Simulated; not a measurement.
# TiH2: from a guess to a relaxed structure

Where does this trial cell of TiH2 go when cell and atoms are let free?

Computed with an electronic-structure code (DFT PBE, scalar-relativistic, plane waves, PAW, unless a step's input says otherwise).

### 1 The starting structure

The structure is hexagonal, space group P-6m2 (No. 187). Conventional cell: a = 3.747 Å, b = 3.747 Å, c = 5.551 Å, α = 90.00°, β = 90.00°, γ = 120.00°. Ti (site symmetry 3m) has 2 H at 1.25 to 1.52 Å as nearest neighbours. H (site symmetry -6m2) is surrounded by 3 H at 2.16 Å. H (site symmetry -6m2) is surrounded by 2 Ti at 1.52 Å. H (site symmetry -6m2) is surrounded by 2 Ti at 1.25 Å.

As a file:

```cif
data_structure
_symmetry_space_group_name_H-M 'P 1'
_symmetry_Int_Tables_number 1
_cell_length_a 3.7470
_cell_length_b 3.7470
_cell_length_c 5.5509
_cell_angle_alpha 90.000
_cell_angle_beta 90.000
_cell_angle_gamma 120.000
_cell_volume 67.49
loop_
_atom_site_label
_atom_site_type_symbol
_atom_site_fract_x
_atom_site_fract_y
_atom_site_fract_z
_atom_site_occupancy
Ti1 Ti 0.00000 0.00000 0.72606 1
Ti2 Ti 0.00000 0.00000 0.27394 1
H1 H 0.66667 0.33333 0.00000 1
H2 H 0.00000 0.00000 0.00000 1
H3 H 0.00000 0.00000 0.50000 1
H4 H 0.66667 0.33333 0.50000 1
```

Recipe of the guess: random cell by space group and Wyckoff sites (P-6m2, No. 187). Its size is a rough estimate.

### 2 The guess as it stands, on a coarse mesh

Input file input.yaml:

```yaml
crystal:
  lattice:
    - [3.74695227, 0.0, 0.0]
    - [-1.87347614, 3.24495586, 0.0]
    - [0.0, 0.0, 5.55090036]
  atoms:
    - { symbol: Ti, position: [0.0, 0.0, 0.72606399] }
    - { symbol: Ti, position: [0.0, 0.0, 0.27393601] }
    - { symbol: H, position: [0.66666667, 0.33333333, 0.0] }
    - { symbol: H, position: [0.0, 0.0, 0.0] }
    - { symbol: H, position: [0.0, 0.0, 0.5] }
    - { symbol: H, position: [0.66666667, 0.33333333, 0.5] }
basis:
  ecutwfc: 420
kpoints:
  mp_grid: { grid: [6, 6, 4] }
hamiltonian:
  xc: pbe
scf:
  occupations: { method: gaussian, width: 0.1 }
  lower_state_search: "off"
output:
  forces: true
  stress: true
  eigenvalues: true
```

Started as:

```bash
$ dft run input.yaml --threads 1 --pin off --max-ram 2560MiB --backend cpu --events-out ev --progress --plain --runs-dir out
```

Output, cut to the lines that bear on the results:

```text
[...]
SCF converged after 8 iterations
Free energy (F): -5054.317999 eV
[...]
E sigma→0 (E₀):  -5054.306618 eV
Entropy (-TS):   -0.022761 eV (-3.793 meV/atom)
Fermi energy:    6.298234 eV
[...]
--- Forces (eV/Å), atoms counted from 1 ---
  atom   1  Ti     0.00000000     0.00000000     8.77144716
  atom   2  Ti     0.00000000    -0.00000000    -8.77144716
  atom   3  H      0.00000000     0.00000000     0.00000000
  atom   4  H     -0.00000000    -0.00000000    -0.00000000
  atom   5  H     -0.00000000    -0.00000000    -0.00000000
  atom   6  H      0.00000000     0.00000000     0.00000000
[...]
--- Stress (GPa, compression-positive) ---
      -17.158600      -0.000000      -0.000000
       -0.000000     -17.158600       0.000000
       -0.000000       0.000000      88.189279
  P = ⅓ Tr σ = 17.9574 GPa (179.574 kbar)
--- Band table (eV; the first three rows and the last of 21) ---
  k-point 0: bands = ["-50.8887", "-50.7032", "-28.0000", "-27.1136", "-27.1136", "-27.0175", "-27.0175", "-26.6986", "-2.1790", "1.2834", "2.1446", "5.5008", "6.1164", "6.1164", "6.6352", "6.6352", "7.4281", "7.4281", "8.5889", "8.7790"]
[...]
```

Wall time 2.8 s (1 thread of Arm Neoverse V2, shared host); peak memory 0.32 GiB.

Read-out: pressure 18.0 GPa, largest force 8.77 eV/Å, gap on this mesh none (metal). A guess like this is first relaxed loosely on the coarse mesh.

### 3 A loose first relaxation

Changes to input.yaml since step 2:

```diff
@@ -25 +25,6 @@
   eigenvalues: true
+relax:
+  adjacent_minimum: "off"
+  f_tol: 0.04
+  max_steps: 70
+  cell: { stress_tol: 0.4 }
```

Started as:

```bash
$ dft run input.yaml --threads 1 --pin off --max-ram 2560MiB --backend cpu --events-out ev --progress --plain --runs-dir out
```

Output:

```text
Warning: RAYON_NUM_THREADS=1 ignored (pool sized by the plan → 1); use --threads N
Engine: dft, aarch64-unknown-linux-gnu
Pseudopotentials: kind: paw
Pseudopotential: Ti, paw, valence charge 12, recommended cutoff 420 eV (normal), Ti.paw
Pseudopotential: H, paw, valence charge 1, recommended cutoff 420 eV (normal), H.paw
Functional definition: PBE
  parameter kappa = 0.804
  parameter beta = 0.06672455060314922
  exchange = pbe_x(kappa = kappa, mu = beta*pi^2/3)
  correlation = pbe_c(beta = beta)
Crystal: 6 atoms, lattice volume = 67.492 Å³
Basis set: ecut = 420 eV, 1327 PW (Γ), exchange–correlation on 54×54×80 points (8 copies of the dense FFT grid, shifted against one another)
Bands: 20, of which v1, the nominal top of the filled ones, is band 14 counted from 1 (13 counted from 0)
Symmetry: 12 space group operations
Space group: P-6m2 (ITA 187), of the structure as read, at distance tolerance 4.1e-5 Å
k-points: 21 of 144 (time reversal used)
Non-local potential: Ti, projectors of the file, l = 0: 3, l = 1: 2, l = 2: 3, l = 3: 1
Non-local potential: H, projectors of the file, l = 0: 2, l = 1: 1
PAW form: soft (Blöchl's): semilocal exchange-correlation on the pseudo side does not see the compensation charge
PAW one-centre angular grid: Ti, 590 points (default); XC on 64 Gauss nodes
PAW one-centre angular grid: H, 110 points (default); XC on 64 Gauss nodes
Initial density: superposition of atomic densities (neutral atoms: chi_scale 0, normalization atom), corrected by the library's trained network
Initial wavefunctions: pseudopotential atomic-orbital guess
Functional: x = pbe(κ = 0.804, μ = 0.2195149727645171), c = pbe(β = 0.06672455060314922)
SCF iter   1: F=—  HF=-5054.433342 eV  |F-HF|=—  |Δ(HF+E_count)|=         —  Δρ=2.17e-2  dr2=3.48e-1  ethr=1.77e-3  ⟨swp⟩=4.2  Hψ=1833  notcnv=0
preconditioner: auto → Kerker (q_TF=auto, 2.356 Å⁻¹)  [metal: Δε(μ)=0.012 eV  Ē_g=4.674 eV  σ=0.100 eV  W_gap=0.07  n_scr=22 (ndim 8)  ℏωp=15.7 eV  f_vac=0.000  D(μ)=4.73/eV (n_scr^D=54)]
SCF iter   2: F=—  HF=-5054.350219 eV  |F-HF|=—  |Δ(HF+E_count)|=   8.31e-2  Δρ=1.05e-2  dr2=1.05e-1  ethr=1.24e-3  ⟨swp⟩=2.0  Hψ=698  notcnv=0  defer=23
SCF iter   3: F=—  HF=-5054.319405 eV  |F-HF|=—  |Δ(HF+E_count)|=   3.08e-2  Δρ=2.61e-3  dr2=7.24e-3  ethr=3.75e-4  ⟨swp⟩=2.0  Hψ=557  notcnv=0  defer=23
SCF iter   4: F=—  HF=-5054.318260 eV  |F-HF|=—  |Δ(HF+E_count)|=   1.14e-3  Δρ=1.15e-3  dr2=1.21e-3  ethr=2.58e-5  ⟨swp⟩=2.2  Hψ=660  notcnv=0  defer=24
SCF iter   5: F=—  HF=-5054.318066 eV  |F-HF|=—  |Δ(HF+E_count)|=   1.94e-4  Δρ=3.42e-4  dr2=1.65e-4  ethr=4.32e-6  ⟨swp⟩=2.5  Hψ=609  notcnv=0  defer=24
SCF iter   6: F=—  HF=-5054.318058 eV  |F-HF|=—  |Δ(HF+E_count)|=   8.16e-6  Δρ=1.17e-4  dr2=1.05e-5  ethr=5.90e-7  ⟨swp⟩=2.0  Hψ=510  notcnv=0  defer=24
SCF iter   7: F=—  HF=-5054.317999 eV  |F-HF|=—  |Δ(HF+E_count)|=   5.94e-5  Δρ=2.68e-5  dr2=6.66e-7  ethr=3.74e-8  ⟨swp⟩=2.0  Hψ=525  notcnv=0  defer=24
SCF iter   8: F=-5054.317999 eV  HF=-5054.317999 eV  |F-HF|=2.11e-8  |Δ(HF+E_count)|=   3.52e-9  Δρ=1.06e-5  dr2=8.54e-8  ethr=3.57e-10  ⟨swp⟩=8.4  Hψ=1739  notcnv=0
SCF 1 converged in 8 iterations: F = -5054.317999 eV  dr2 = 8.54e-8
relax step   1: F+E_penalty+E_count = -5054.31799864 eV  Δ(F+E_penalty+E_count) = +0.000e0 eV  max|allowed force component| = 8.771e0 eV/Å  Δτ_max = 0.0000 Å  P = +17.957 GPa  Ω = 67.492 Å³  (8 SCF iters, dr2 threshold 1.00e-7 eV, accepted)
Crystal: 6 atoms, lattice volume = 67.582 Å³
Initial density: handed on by an earlier stage of this run
Initial wavefunctions: those handed on with the density
iter 1 solved again at ethr=1.51e-3 eV; its pass at ethr=3.10e-3 eV (dr2=4.22e-1 eV) is discarded
SCF iter   1: F=—  HF=-5056.969946 eV  |F-HF|=—  |Δ(HF+E_count)|=         —  Δρ=2.49e-2  dr2=4.25e-1  ethr=1.51e-3  ⟨swp⟩=1.0  Hψ=2576  notcnv=0
preconditioner: auto → Kerker (q_TF=auto, 2.356 Å⁻¹)  [metal: Δε(μ)=0.099 eV  Ē_g=4.286 eV  σ=0.100 eV  W_gap=0.45  n_scr=22 (ndim 8)  ℏωp=15.6 eV  f_vac=0.000  D(μ)=4.34/eV (n_scr^D=36)]
SCF iter   2: F=—  HF=-5056.868940 eV  |F-HF|=—  |Δ(HF+E_count)|=   1.01e-1  Δρ=1.11e-2  dr2=1.15e-1  ethr=1.51e-3  ⟨swp⟩=2.1  Hψ=586  notcnv=0
SCF iter   3: F=—  HF=-5056.835448 eV  |F-HF|=—  |Δ(HF+E_count)|=   3.35e-2  Δρ=2.26e-3  dr2=6.19e-3  ethr=4.12e-4  ⟨swp⟩=2.0  Hψ=650  notcnv=0  defer=3
SCF iter   4: F=—  HF=-5056.834354 eV  |F-HF|=—  |Δ(HF+E_count)|=   1.09e-3  Δρ=7.07e-4  dr2=5.67e-4  ethr=2.21e-5  ⟨swp⟩=2.0  Hψ=588  notcnv=0  defer=3
SCF iter   5: F=—  HF=-5056.834219 eV  |F-HF|=—  |Δ(HF+E_count)|=   1.35e-4  Δρ=2.70e-4  dr2=9.30e-5  ethr=2.03e-6  ⟨swp⟩=2.1  Hψ=517  notcnv=0  defer=3
SCF iter   6: F=—  HF=-5056.834205 eV  |F-HF|=—  |Δ(HF+E_count)|=   1.39e-5  Δρ=8.32e-5  dr2=8.25e-6  ethr=3.32e-7  ⟨swp⟩=2.2  Hψ=532  notcnv=0  defer=3
SCF iter   7: F=—  HF=-5056.834204 eV  |F-HF|=—  |Δ(HF+E_count)|=   9.28e-7  Δρ=2.70e-5  dr2=1.08e-6  ethr=2.95e-8  ⟨swp⟩=2.0  Hψ=505  notcnv=0  defer=3
SCF iter   8: F=-5056.834204 eV  HF=-5056.834204 eV  |F-HF|=1.19e-8  |Δ(HF+E_count)|=   1.69e-7  Δρ=9.62e-6  dr2=7.22e-8  ethr=2.14e-9  ⟨swp⟩=7.9  Hψ=1964  notcnv=0
the search or the solves at the SCF's close seem to have found levels that the self-consistency loop had missed (the run counts 2). By its estimate they hold under 1e-12 electrons; where the run keeps them, the occupations were computed again with them
SCF 2 converged in 8 iterations: F = -5056.834204 eV  dr2 = 7.22e-8
relax step   2: F+E_penalty+E_count = -5056.83420370 eV  Δ(F+E_penalty+E_count) = -2.516e0 eV  max|allowed force component| = 4.286e0 eV/Å  Δτ_max = 0.0545 Å  P = +6.760 GPa  Ω = 67.582 Å³  energy of the carried Pulay correction = -1.013e-4 eV  (8 SCF iters, dr2 threshold 6.00e-7 eV, accepted)
Crystal: 6 atoms, lattice volume = 64.663 Å³
Basis set: ecut = 420 eV, 1275 PW (Γ), exchange–correlation on 54×54×80 points (8 copies of the dense FFT grid, shifted against one another)
iter 1 solved again at ethr=7.97e-4 eV; its pass at ethr=3.10e-3 eV (dr2=2.23e-1 eV) is discarded
SCF iter   1: F=—  HF=-5058.716792 eV  |F-HF|=—  |Δ(HF+E_count)|=         —  Δρ=2.03e-2  dr2=2.26e-1  ethr=7.97e-4  ⟨swp⟩=1.0  Hψ=2662  notcnv=0
preconditioner: auto → Kerker (q_TF=auto, 2.373 Å⁻¹)  [metal: Δε(μ)=0.048 eV  Ē_g=4.283 eV  σ=0.100 eV  W_gap=0.27  n_scr=22 (ndim 8)  ℏωp=16.0 eV  f_vac=0.000  D(μ)=4.25/eV (n_scr^D=36)]
SCF iter   2: F=—  HF=-5058.663709 eV  |F-HF|=—  |Δ(HF+E_count)|=   5.31e-2  Δρ=9.36e-3  dr2=6.43e-2  ethr=7.97e-4  ⟨swp⟩=2.0  Hψ=559  notcnv=0
SCF iter   3: F=—  HF=-5058.645536 eV  |F-HF|=—  |Δ(HF+E_count)|=   1.82e-2  Δρ=1.79e-3  dr2=4.24e-3  ethr=2.30e-4  ⟨swp⟩=2.0  Hψ=655  notcnv=0
SCF iter   4: F=—  HF=-5058.644619 eV  |F-HF|=—  |Δ(HF+E_count)|=   9.17e-4  Δρ=6.21e-4  dr2=2.39e-4  ethr=1.51e-5  ⟨swp⟩=2.0  Hψ=586  notcnv=0
SCF iter   5: F=—  HF=-5058.644614 eV  |F-HF|=—  |Δ(HF+E_count)|=   4.66e-6  Δρ=2.68e-4  dr2=5.71e-5  ethr=8.54e-7  ⟨swp⟩=2.6  Hψ=661  notcnv=0
SCF iter   6: F=—  HF=-5058.644602 eV  |F-HF|=—  |Δ(HF+E_count)|=   1.18e-5  Δρ=7.53e-5  dr2=5.95e-6  ethr=2.04e-7  ⟨swp⟩=2.8  Hψ=681  notcnv=0
SCF iter   7: F=—  HF=-5058.644602 eV  |F-HF|=—  |Δ(HF+E_count)|=   3.36e-7  Δρ=2.36e-5  dr2=8.78e-7  ethr=2.13e-8  ⟨swp⟩=2.1  Hψ=493  notcnv=0
SCF iter   8: F=-5058.644602 eV  HF=-5058.644602 eV  |F-HF|=2.44e-8  |Δ(HF+E_count)|=   1.51e-7  Δρ=7.62e-6  dr2=6.30e-8  ethr=2.14e-9  ⟨swp⟩=6.5  Hψ=1840  notcnv=0
SCF 3 converged in 8 iterations: F = -5058.644602 eV  dr2 = 6.30e-8
relax step   3: F+E_penalty+E_count = -5058.64460183 eV  Δ(F+E_penalty+E_count) = -1.810e0 eV  max|allowed force component| = 1.179e0 eV/Å  Δτ_max = 0.0512 Å  P = -0.478 GPa  Ω = 64.663 Å³  energy of the carried Pulay correction = +3.246e-3 eV  (8 SCF iters, dr2 threshold 6.00e-7 eV, accepted)
[... from here on, the SCF cycles and remarks between the steps are left out ...]
relax step   4: F+E_penalty+E_count = -5059.70797127 eV  Δ(F+E_penalty+E_count) = -1.063e0 eV  max|allowed force component| = 2.583e-1 eV/Å  Δτ_max = 0.0195 Å  P = -3.485 GPa  Ω = 60.105 Å³  energy of the carried Pulay correction = +8.780e-3 eV  (7 SCF iters, dr2 threshold 6.00e-7 eV, accepted)
relax step   5: F+E_penalty+E_count = -5060.35596275 eV  Δ(F+E_penalty+E_count) = -6.480e-1 eV  max|allowed force component| = 5.271e-3 eV/Å  Δτ_max = 0.0079 Å  P = -2.930 GPa  Ω = 54.923 Å³  energy of the carried Pulay correction = +1.557e-2 eV  (7 SCF iters, dr2 threshold 6.00e-7 eV, accepted)
relax step   6: F+E_penalty+E_count = -5060.65330958 eV  Δ(F+E_penalty+E_count) = -2.973e-1 eV  max|allowed force component| = 8.210e-2 eV/Å  Δτ_max = 0.0034 Å  P = +1.470 GPa  Ω = 49.649 Å³  energy of the carried Pulay correction = +2.311e-2 eV  (6 SCF iters, dr2 threshold 6.00e-7 eV, accepted)
relax step   7: F+E_penalty+E_count = -5060.66606987 eV  Δ(F+E_penalty+E_count) = -1.276e-2 eV  max|allowed force component| = 1.938e-2 eV/Å  Δτ_max = 0.0027 Å  P = -0.910 GPa  Ω = 50.213 Å³  energy of the carried Pulay correction = +2.227e-2 eV  (6 SCF iters, dr2 threshold 6.00e-7 eV, accepted)
relax step   8: F+E_penalty+E_count = -5060.66790976 eV  Δ(F+E_penalty+E_count) = -1.840e-3 eV  max|allowed force component| = 2.700e-4 eV/Å  Δτ_max = 0.0009 Å  P = -0.038 GPa  Ω = 49.837 Å³  energy of the carried Pulay correction = +2.283e-2 eV  (6 SCF iters, dr2 threshold 6.00e-7 eV, accepted)
relax step   9: F+E_penalty+E_count = -5060.69026399 eV  Δ(F+E_penalty+E_count) = -2.235e-2 eV  max|allowed force component| = 2.000e-4 eV/Å  Δτ_max = 0.0000 Å  P = +0.543 GPa  Ω = 49.837 Å³  stress off target by 2.02e0 GPa  SCF on the basis re-selected at this cell (its energy is not comparable with the rows above)  (6 SCF iters)
relax step  10: F+E_penalty+E_count = -5060.69199455 eV  Δ(F+E_penalty+E_count) = -1.731e-3 eV  max|allowed force component| = 1.125e-3 eV/Å  Δτ_max = 0.0000 Å  P = +0.060 GPa  Ω = 49.939 Å³  energy of the carried Pulay correction = -9.417e-5 eV  (6 SCF iters, dr2 threshold 6.00e-7 eV, accepted)
iter 1 solved again at ethr=8.92e-10 eV; its pass at ethr=3.10e-3 eV (dr2=2.50e-7 eV) is discarded
SCF iter   1: F=—  HF=-5060.692113 eV  |F-HF|=—  |Δ(HF+E_count)|=         —  Δρ=1.82e-5  dr2=2.74e-8  ethr=8.92e-10  ⟨swp⟩=3.4  Hψ=3036  notcnv=0
preconditioner: auto → Kerker (q_TF=auto, 2.477 Å⁻¹)  [metal: Δε(μ)=0.054 eV  Ē_g=5.002 eV  σ=0.100 eV  W_gap=0.28  n_scr=10 (ndim 8)  ℏωp=18.2 eV  f_vac=0.000  D(μ)=3.63/eV (n_scr^D=36)]
SCF iter   2: F=—  HF=-5060.692123 eV  |F-HF|=—  |Δ(HF+E_count)|=   9.54e-6  Δρ=9.70e-6  dr2=8.78e-9  ethr=9.79e-11  ⟨swp⟩=2.9  Hψ=769  notcnv=0
iter 3 did not close the SCF: its close was put off for the readings that it lacked (scf_convergence_deferred on its scf_iter line)
SCF iter   3: F=-5060.692123 eV  HF=-5060.692123 eV  |F-HF|=6.27e-9  |Δ(HF+E_count)|=   2.25e-8  Δρ=4.68e-6  dr2=2.74e-9  ethr=3.14e-11  ⟨swp⟩=2.0  Hψ=491  notcnv=0
iter 4 did not close the SCF: its close was put off for the readings that it lacked (scf_convergence_deferred on its scf_iter line)
SCF iter   4: F=-5060.692123 eV  HF=-5060.692123 eV  |F-HF|=3.00e-11  |Δ(HF+E_count)|=   6.68e-9  Δρ=5.42e-7  dr2=1.50e-10  ethr=9.80e-12  ⟨swp⟩=2.0  Hψ=520  notcnv=0
iter 5 did not close the SCF: its close was put off for the readings that it lacked (scf_convergence_deferred on its scf_iter line)
SCF iter   5: F=-5060.692123 eV  HF=-5060.692123 eV  |F-HF|=0.00e0  |Δ(HF+E_count)|=  4.82e-11  Δρ=1.88e-7  dr2=1.08e-11  ethr=1.00e-12  ⟨swp⟩=1.3  Hψ=451  notcnv=0
SCF iter   6: F=-5060.692123 eV  HF=-5060.692123 eV  |F-HF|=9.09e-13  |Δ(HF+E_count)|=  1.82e-12  Δρ=5.53e-8  dr2=7.12e-13  ethr=1.00e-12  ⟨swp⟩=1.3  Hψ=931  notcnv=0
SCF 11 converged in 6 iterations: F = -5060.692123 eV  dr2 = 7.12e-13
relax step  11: F+E_penalty+E_count = -5060.69212266 eV  Δ(F+E_penalty+E_count) = -1.281e-4 eV  max|allowed force component| = 1.137e-3 eV/Å  Δτ_max = 0.0000 Å  P = +0.061 GPa  Ω = 49.939 Å³  stress off target by 2.39e-1 GPa  SCF on the basis re-selected at this cell (its energy is not comparable with the rows above)  (6 SCF iters)
basis re-selected at this cell: Δ(F+E_penalty+E_count) = -1.281e-4 eV, ΔP = +0.001 GPa vs the last step (what re-selecting the basis moved, of the pressure what is left beyond the Pulay correction that the steps carried, after the strain that the cell walked since its last selection, with what the two solves' SCF thresholds leave and, on support functions, any second-order correction that the steps lacked; it is no measure of the basis error at this ecutwfc). This SCF's stress stands 2.39e-1 GPa from its target on what of the cell is left free (relax.cell.stress_tol is 4.00e-1 GPa) and its largest allowed force component is 1.14e-3 eV/Å (relax.f_tol is 4.00e-2 eV/Å): within both
SCF converged after 6 iterations
Free energy (F): -5060.692123 eV
Harris-Foulkes:  -5060.692123 eV  (|F-HF|=9.09e-13)
Internal energy: -5060.673982 eV  (E = F + TS)
E sigma→0 (E₀):  -5060.683052 eV
Entropy (-TS):   -0.018141 eV (-3.023 meV/atom)
Fermi energy:    10.040845 eV
--- Per-component energies (eV) ---
  E_band       = -391.741806
  E_kinetic    = 600.473046
  E_local      = -1971.982434  (includes V_loc(G=0)·N_el)
  E_nonlocal   = 22.436630
  E_hartree    = 796.492489
  E_xc         = -230.966369
  E_vxc        = -290.656450  (∫ρ·V_xc dr)
  E_paw        = -2097.660209  (= ΣΔE_a)
  E_vpaw       = -344.993084  (= ΣTr[D̂ρ^β])
  E_aug_tail   = -0.004462  (compensation charges beyond the density's cutoff)
  E_ewald      = -2179.462674
  E_smearing   = -0.018141  (= −TS)
  E_closure    = -0.000000  (closes the sum)
  Σ components = -5060.692123   (vs F -5060.692123, Δ=0.00e0)
--- Forces (eV/Å), atoms counted from 1 ---
  atom   1  Ti    -0.00000000    -0.00000000    -0.00113672
  atom   2  Ti    -0.00000000    -0.00000000     0.00113672
  atom   3  H     -0.00000000    -0.00000000    -0.00000000
  atom   4  H      0.00000000     0.00000000     0.00000000
  atom   5  H      0.00000000     0.00000000     0.00000000
  atom   6  H      0.00000000    -0.00000000    -0.00000000
  max |Σ_I F_I| component: 3.47e-17 eV/Å
--- Stress (GPa, compression-positive) ---
       -0.028616       0.000000       0.000000
        0.000000      -0.028616      -0.000000
       -0.000000      -0.000000       0.239496
  P = ⅓ Tr σ = 0.0608 GPa (0.608 kbar)
--- Band table (eV; the first three rows and the last of 21) ---
  k-point 0: bands = ["-47.1071", "-47.0950", "-23.6673", "-23.4843", "-23.0484", "-23.0484", "-23.0415", "-23.0415", "-0.1792", "1.8487", "6.5364", "6.7449", "10.6665", "10.6665", "10.8164", "10.8164", "11.7383", "11.7383", "11.9283", "12.3179"]
  k-point 1: bands = ["-47.1054", "-47.0968", "-23.6409", "-23.5116", "-23.0474", "-23.0474", "-23.0425", "-23.0425", "0.0546", "1.4548", "6.7608", "6.8264", "10.6879", "10.6879", "10.7938", "10.7938", "11.8173", "11.8173", "11.9301", "12.2264"]
  k-point 2: bands = ["-47.1011", "-47.1011", "-23.5767", "-23.5766", "-23.0449", "-23.0449", "-23.0449", "-23.0449", "0.6832", "0.6835", "6.9342", "6.9344", "10.7403", "10.7403", "10.7404", "10.7404", "12.0155", "12.0155", "12.0157", "12.0157"]
  k-point 20: bands = ["-47.0196", "-47.0196", "-23.4927", "-23.4927", "-23.3713", "-23.3713", "-23.3670", "-23.3670", "5.3868", "5.3874", "5.4888", "5.4893", "8.9921", "8.9924", "10.1536", "10.1538", "10.3960", "10.3962", "13.1852", "13.1856"]
--- Relaxed structure (9 steps of the walk, 9 accepted, 2 SCFs on fresh bases) ---
  F+E_penalty+E_count = -5060.69212266 eV   max|allowed force component| = 1.137e-3 eV/Å   (the final SCF, on the basis selected at the relaxed cell)
  cell:  # Å, volume = 49.9389 Å³
    - [2.9348127667133443, 2.2610575010284246e-9, -5.685411800924838e-28]
    - [-1.4674063853148054, 2.5416224101941207, -6.390881384682038e-19]
    - [-7.87725751701827e-34, -1.0932397038906151e-18, 6.694957479181063]
  atoms:
    - { symbol: Ti, position: [2.093866705489099e-17, -6.092109403598985e-17, 0.7500100656385444] }
    - { symbol: Ti, position: [2.01807041202951e-17, -6.243701990315875e-17, 0.24998993436145545] }
    - { symbol: H, position: [0.6666666666666667, 0.3333333333333333, -3.906401131961605e-20] }
    - { symbol: H, position: [2.0559685587593044e-17, -6.167905696957429e-17, -3.906401131961616e-20] }
    - { symbol: H, position: [2.0559685587593047e-17, -6.167905696957429e-17, 0.5] }
    - { symbol: H, position: [0.6666666666666667, 0.3333333333333333, 0.5] }
```

Run time: 36 s. Hardware: 1 thread of Arm Neoverse V2, shared host; peak memory 0.34 GiB.

The steps of the relaxation:

```
step  E - E(step 1) (eV/cell)  largest force component (eV/Å)  pressure (GPa)  volume (Å³)
   1                   0.0000                          8.7714           17.96        67.49
   2                  -2.5162                          4.2860            6.76        67.58
   3                  -4.3266                          1.1793           -0.48        64.66
   4                  -5.3900                          0.2583           -3.49        60.10
   5                  -6.0380                          0.0053           -2.93        54.92
   6                  -6.3353                          0.0821            1.47        49.65
   7                  -6.3481                          0.0194           -0.91        50.21
   8                  -6.3499                          0.0003           -0.04        49.84
   9                  -6.3723                          0.0002            0.54        49.84
  10                  -6.3740                          0.0011            0.06        49.94
  11                  -6.3741                          0.0011            0.06        49.94
```

Step 1 is the start. Steps 9, 11 each repeat the geometry before them on a plane-wave basis chosen anew, so the energy can jump there without any move.

|  | before | after | change |
| --- | --- | --- | --- |
| a (Å) | 3.747 | 2.935 | -21.7 % |
| b (Å) | 3.747 | 2.935 | -21.7 % |
| c (Å) | 5.551 | 6.695 | +20.6 % |
| volume (Å³/atom) | 11.25 | 8.32 | -26.0 % |
| shortest distance (Å) | 1.255 | 1.674 | +33.4 % |
| space group (0.01 Å) | P-6m2 | P-6m2 | same |

Forces and stress were held to the start's 12 operations: a distortion of lower symmetry was not tested.

[end of part 1 of 2]
